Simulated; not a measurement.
# CH7NSi2: vertical spin-state energies in Python

Which spin state of CH7NSi2 lies lowest at this geometry? Aim: vertical spin-state energies, for CH7NSi2, run from a script. SMILES: [SiH3]C=N[SiH3].

All numbers are computed with an electronic-structure code through its Python package. Level of theory: r2SCAN0/def2-SVPD.

### Step 1. The system

Bond lengths: Si1–C2 1.855 Å, C2–N3 1.279 Å, N3–Si4 1.836 Å, Si1–H5 1.501 Å, Si1–H6 1.562 Å, Si1–H7 1.482 Å, C2–H8 1.059 Å, Si4–H9 1.485 Å, Si4–H10 1.441 Å, Si4–H11 1.472 Å. Angles (14 of 16 angles, heavy atoms first): Si1–C2–N3 131.7°, C2–N3–Si4 122.9°, Si1–C2–H8 112.1°, N3–C2–H8 116.2°, C2–Si1–H5 112.6°, C2–Si1–H6 109.6°, C2–Si1–H7 114.4°, N3–Si4–H9 106.0°, N3–Si4–H10 105.0°, N3–Si4–H11 105.6°, H5–Si1–H6 104.5°, H5–Si1–H7 109.0°, H6–Si1–H7 106.1°, H9–Si4–H10 112.8°.

No structure file is read: the coordinates are typed or built in the script.

### Step 2. The script

spin.py

```python
"""Gap between spin states of CH7NSi2 at one geometry."""

import dft as az

BASIS = "def2-SVPD"
XC = "R2SCAN0"

geometry_ang = [
    ("Si", (-0.6048, 1.5173, -0.0537)),
    ("C", (-1.1885, -0.2201, 0.2299)),
    ("N", (-0.5663, -1.3381, 0.2275)),
    ("Si", (1.2431, -1.4727, -0.0502)),
    ("H", (-0.0565, 1.7232, -1.436)),
    ("H", (-1.8166, 2.4988, 0.0368)),
    ("H", (0.3882, 1.9984, 0.9355)),
    ("H", (-2.2289, -0.2648, 0.4249)),
    ("H", (1.8822, -0.6546, 1.0119)),
    ("H", (1.458, -0.9378, -1.3708)),
    ("H", (1.5554, -2.9066, 0.0647)),
]
geometry = az.Crystal.molecule()
for symbol, xyz in geometry_ang:
    geometry = geometry.atom(symbol, xyz)

setup = geometry.calculation().basis(gaussian=BASIS).functional(XC)
found = {}
for unpaired in [0, 2, 4]:
    r = setup.spin("collinear", total=unpaired).run(threads=1, pin="off").report
    s = unpaired / 2
    found[unpaired] = r["free_energy_ev"]
    print(f"2S+1 = {unpaired + 1}: E = {found[unpaired]:.5f} eV, <S^2> = {abs(r['mean_field']['state']['spin_squared']):.3f} (pure state {s * (s + 1):.2f})")
lowest = min(found, key=found.get)
for unpaired, e in found.items():
    print(f"multiplicity {unpaired + 1}: {(e - found[lowest]):.3f} eV above the lowest")
```

### Step 3. The input behind the calls

The package turns the script's settings into the engine's input (first run):

```yaml
crystal:
  periodic: [false, false, false]
  atoms:
    - { symbol: Si, position_ang: [-0.6048, 1.5173, -0.0537] }
    - { symbol: C, position_ang: [-1.1885, -0.2201, 0.2299] }
    - { symbol: "N", position_ang: [-0.5663, -1.3381, 0.2275] }
    - { symbol: Si, position_ang: [1.2431, -1.4727, -0.0502] }
    - { symbol: H, position_ang: [-0.0565, 1.7232, -1.436] }
    - { symbol: H, position_ang: [-1.8166, 2.4988, 0.0368] }
    - { symbol: H, position_ang: [0.3882, 1.9984, 0.9355] }
    - { symbol: H, position_ang: [-2.2289, -0.2648, 0.4249] }
    - { symbol: H, position_ang: [1.8822, -0.6546, 1.0119] }
    - { symbol: H, position_ang: [1.458, -0.9378, -1.3708] }
    - { symbol: H, position_ang: [1.5554, -2.9066, 0.0647] }
basis:
  gaussian:
    orbitals: def2-SVPD
hamiltonian:
  xc: r2scan0
magnetization:
  spin_polarized: true
  initial_magnetization: 0.0
```

### Step 4. Running it

On the command line:

```console
> python spin.py
```

What it wrote:

```text
2S+1 = 1: E = -18384.71949 eV, <S^2> = 0.000 (pure state 0.00)
2S+1 = 3: E = -18382.44203 eV, <S^2> = 2.013 (pure state 2.00)
2S+1 = 5: E = -18375.84159 eV, <S^2> = 6.022 (pure state 6.00)
multiplicity 1: 0.000 eV above the lowest
multiplicity 3: 2.277 eV above the lowest
multiplicity 5: 8.878 eV above the lowest
```

It took 76 s on 1 thread of Arm Neoverse V2, shared host; peak memory 0.51 GiB.

### Step 5. Inputs of later runs

The engine's inputs for the other runs:

Run 2, against run 1:

```diff
@@ -22 +22 @@
-  initial_magnetization: 0.0
+  initial_magnetization: 2.0
```

Run 3, against run 1:

```diff
@@ -22 +22 @@
-  initial_magnetization: 0.0
+  initial_magnetization: 4.0
```

### Step 6. Run by run

The 3 runs, in the order started:

| run | 2S+1 | energy from run 1 (eV) | <S²> | SCF cycles | CPU time (s) |
| --- | --- | --- | --- | --- | --- |
| 1 | 1 | 0.0000 | 0.00 | 16 | 19 |
| 2 | 3 | 2.2775 | 2.01 | 21 | 23 |
| 3 | 5 | 8.8779 | 6.02 | 23 | 33 |

### Step 7. What came out

| quantity | value |
| --- | --- |
| runs compared | 3 |
| lowest | run 1 (2S+1 = 1) |
| next above it by | 2.277 eV |

**Reading.** In order: multiplicity 1 (+0.00 eV), multiplicity 3 (+2.28 eV) and multiplicity 5 (+8.88 eV), all at the one geometry. The geometry is a force-field or estimated start, not a minimum of this method, and the basis set is short of its limit. All parts are taken at fixed geometry, without zero-point energy.
